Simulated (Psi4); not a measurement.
# HF/def2-TZVPP run of CH2Se (methaneselone)

Aim: the energy change on altering one bond length of CH2Se (methaneselone) at HF/def2-TZVPP, from 2 runs. 

The results are computed with Psi4 1.11.

### Step 1. The system as given

CH2Se has 4 atoms, charge 0, and is taken as a singlet. SMILES: `C=[Se]`. The shape is that of a PBE0-D4/def2-TZVP optimisation.

Bond lengths: C1–Se2 1.741 Å, C1–H3 1.087 Å, C1–H4 1.087 Å. Angles: Se2–C1–H3 121.8°, Se2–C1–H4 121.8°, H3–C1–H4 116.4°.

### Step 2. Energy and gradient at HF/def2-TZVPP

ch2se.dat

```
memory 2.2 GB

molecule {
  0 1
  C
  Se 1 1.740556
  H 1 1.087167 2 121.78036
  H 1 1.08716 3 116.43833 2 179.99851
  symmetry c1
  no_reorient
  no_com
}

set {
  basis def2-TZVPP
  puream true
  e_convergence 1e-09
  d_convergence 1e-08
  scf_type pk
}

energy_value, wavefunction = gradient("hf", return_wfn=True)
print_variables()
```

Started as:

```bash
$ psi4 -i ch2se.dat -o ch2se.out -n 1
```

ch2se.out:

```text
[...]
  Running in c1 symmetry.
[...]
  Nuclear repulsion =   82.595057659171218
[...]
  Multiplicity = 1
[...]
  Nalpha       = 21
  Nbeta        = 21
[...]
    Number of basis functions: 107
[...]
   @RHF iter   1: -2438.30082636116913   -2.79916e+00   1.65283e-02 DIIS/ADIIS
[...]
   @RHF iter  12: -2438.84671738160887   -1.36424e-12   1.94846e-09 DIIS
[...]
    Orbital Energies [Eh]
    ---------------------
    Doubly Occupied:
       1A   -460.825258     2A    -60.629477     3A    -54.230528
       4A    -54.229663     5A    -54.228713     6A    -11.319322
       7A     -8.895264     8A     -6.629458     9A     -6.627998
      10A     -6.621656    11A     -2.620571    12A     -2.619220
      13A     -2.611361    14A     -2.609260    15A     -2.607965
      16A     -1.023969    17A     -0.798336    18A     -0.637783
      19A     -0.513253    20A     -0.390061    21A     -0.330928
[...]
  @RHF Final Energy: -2438.84671738160887
   => Energetics <=
    Nuclear Repulsion Energy =             82.5950576591712178
    One-Electron Energy =               -3560.8834623555476355
    Two-Electron Energy =                1039.4416873147672504
    Total Energy =                      -2438.8467173816088689
[...]
 Multipole Moments:
 ------------------------------------------------------------------------------------
     Multipole            Electronic (a.u.)      Nuclear  (a.u.)        Total (a.u.)
 ------------------------------------------------------------------------------------
 L = 1.  Multiply by 2.5417464519 to convert [e a0] to [Debye]
 Dipole X            :          0.0000183           -0.0000263           -0.0000080
 Dipole Y            :         -0.0000141            0.0000160            0.0000019
 Dipole Z            :          6.1095445           -6.8895396           -0.7799951
 Magnitude           :                                                    0.7799951
[...]
  -Total Gradient:
     Atom            X                  Y                   Z
    ------   -----------------  -----------------  -----------------
       1        0.000002360852    -0.000005185296     0.000706698805
       2       -0.000000537216     0.000000625186     0.007914766885
       3       -0.000000805819     0.007778797687    -0.004311471769
       4       -0.000001017818    -0.007774237578    -0.004309993912
[...]
```

Wall time 11 s (1 thread of Intel Xeon Platinum 8488C (Sapphire Rapids), shared host); peak memory 0.47 GiB.

### Step 3. The distorted shape, same level

calc.py

```python
import psi4

psi4.set_memory(2200000000)
psi4.set_num_threads(1)
psi4.core.set_output_file('ch2se.out', False)

m = psi4.geometry("""
0 1
C     -0.060894     0.120477    -0.070371
Se     1.452656     0.441287     0.726989
H     -0.586530    -1.013730    -0.053570
H     -0.599594     0.895687    -0.609601
symmetry c1
""")

options = {'basis': 'def2-TZVPP', 'puream': True, 'e_convergence': 1e-09, 'd_convergence': 1e-08, 'scf_type': 'pk'}
psi4.set_options(options)

result, w = psi4.gradient("scf", molecule=m, return_wfn=True)
psi4.oeprop(w, "WIBERG_LOWDIN_INDICES", "DIPOLE", "MULLIKEN_CHARGES", title="SCF")
print('gradient / Eh bohr^-1')
print(result.np.round(6))
print(f'energy = {w.energy():.10f} Eh')
for k, v in sorted(psi4.core.scalar_variables().items()):
    print(f'{k:45s} {v:18.10f}')
```

Started as:

```bash
$ python calc.py
```

ch2se.out:

```text
[...]
  Running in c1 symmetry.
[...]
  Nuclear repulsion =   81.828014549715860
[...]
  Multiplicity = 1
[...]
  Nalpha       = 21
  Nbeta        = 21
[...]
    Number of basis functions: 107
[...]
   @RHF iter   1: -2438.26934480154296   -2.83546e+00   1.66153e-02 DIIS/ADIIS
[...]
   @RHF iter  12: -2438.83118303835772   -2.72848e-12   2.19211e-09 DIIS
[...]
    Orbital Energies [Eh]
    ---------------------
    Doubly Occupied:
       1A   -460.826382     2A    -60.630599     3A    -54.231622
       4A    -54.230801     5A    -54.229834     6A    -11.335801
       7A     -8.896397     8A     -6.630484     9A     -6.629183
      10A     -6.622806    11A     -2.621669    12A     -2.620305
      13A     -2.612399    14A     -2.610507    15A     -2.609130
      16A     -1.016296    17A     -0.784714    18A     -0.608889
      19A     -0.510826    20A     -0.390635    21A     -0.330239
[...]
  @RHF Final Energy: -2438.83118303835772
   => Energetics <=
    Nuclear Repulsion Energy =             81.8280145497158600
    One-Electron Energy =               -3559.3593602498835935
    Two-Electron Energy =                1038.7001626618098271
    Total Energy =                      -2438.8311830383577217
[...]
  -Total Gradient:
     Atom            X                  Y                   Z
    ------   -----------------  -----------------  -----------------
       1        0.026077965039     0.062223046940    -0.002540322529
       2        0.008590174010     0.002441151040     0.004346632068
       3       -0.032306564371    -0.073635453074     0.002158994170
       4       -0.002361574659     0.008971255088    -0.003965303694
[...]
 Multipole Moments:
 ------------------------------------------------------------------------------------
     Multipole            Electronic (a.u.)      Nuclear  (a.u.)        Total (a.u.)
 ------------------------------------------------------------------------------------
 L = 1.  Multiply by 2.5417464519 to convert [e a0] to [Debye]
 Dipole X            :          5.4120501           -6.0621434           -0.6500933
 Dipole Y            :          1.2955557           -1.4234159           -0.1278602
 Dipole Z            :          2.8085444           -3.1538854           -0.3453410
 Magnitude           :                                                    0.7471479
[...]
  Mulliken Charges: (a.u.)
   Center  Symbol    Alpha    Beta     Spin     Total
       1     C     3.09824  3.09824  0.00000 -0.19648
       2    SE    17.01689 17.01689  0.00000 -0.03378
       3     H     0.43908  0.43908  0.00000  0.12184
       4     H     0.44579  0.44579  0.00000  0.10841
   Total alpha = 21.00000, Total beta = 21.00000, Total charge = -0.00000
  Wiberg Bond Indices using Orthogonal Lowdin Orbitals:
[...]
```

Standard output:

```text
gradient / Eh bohr^-1
[[ 0.026078  0.062223 -0.00254 ]
 [ 0.00859   0.002441  0.004347]
 [-0.032307 -0.073635  0.002159]
 [-0.002362  0.008971 -0.003965]]
energy = -2438.8311830384 Eh
CURRENT ENERGY                                  -2438.8311830384
CURRENT REFERENCE ENERGY                        -2438.8311830384
DD SOLVATION ENERGY                                 0.0000000000
HF KINETIC ENERGY                                2438.5410847910
HF POTENTIAL ENERGY                             -4877.3722678294
HF TOTAL ENERGY                                 -2438.8311830384
HF VIRIAL RATIO                                     2.0001189639
NUCLEAR REPULSION ENERGY                           81.8280145497
ONE-ELECTRON ENERGY                             -3559.3593602499
PCM POLARIZATION ENERGY                             0.0000000000
PE ENERGY                                           0.0000000000
SCF ITERATION ENERGY                            -2438.8311830384
SCF ITERATIONS                                     12.0000000000
SCF TOTAL ENERGY                                -2438.8311830384
TWO-ELECTRON ENERGY                              1038.7001626618
```

Wall time 11 s (1 thread of Intel Xeon Platinum 8488C (Sapphire Rapids), shared host); peak memory 0.47 GiB.

### Step 4. Outcome

Level: HF/def2-TZVPP.

```
                                                         quantity           value
                                        first shape: total energy  -2438.84672 Eh
                                       first shape: dipole moment          1.98 D
                                         first shape: HOMO energy        -9.01 eV
                                         first shape: LUMO energy         0.80 eV
                                       first shape: HOMO–LUMO gap         9.80 eV
                            first shape: largest force on an atom      0.457 eV/Å
                                    distorted shape: total energy  -2438.83118 Eh
                                   distorted shape: dipole moment          1.90 D
                                     distorted shape: HOMO energy        -8.99 eV
                                     distorted shape: LUMO energy         0.80 eV
                                   distorted shape: HOMO–LUMO gap         9.79 eV
                        distorted shape: largest force on an atom      4.136 eV/Å
energy change with the C1–H3 bond stretched from 1.087 to 1.250 Å        0.423 eV
```

In words: With the C1–H3 bond stretched from 1.087 to 1.250 Å the energy rises by 0.42 eV (9.7 kcal/mol). The first shape isn't relaxed at this level, so the change isn't measured from a minimum. The largest force (first shape) is 0.46 eV/Å: the shape isn't a stationary point for this species at this level. Mulliken charges (distorted shape) run from -0.20 on C1 to +0.12 on H3; they depend strongly on the basis.
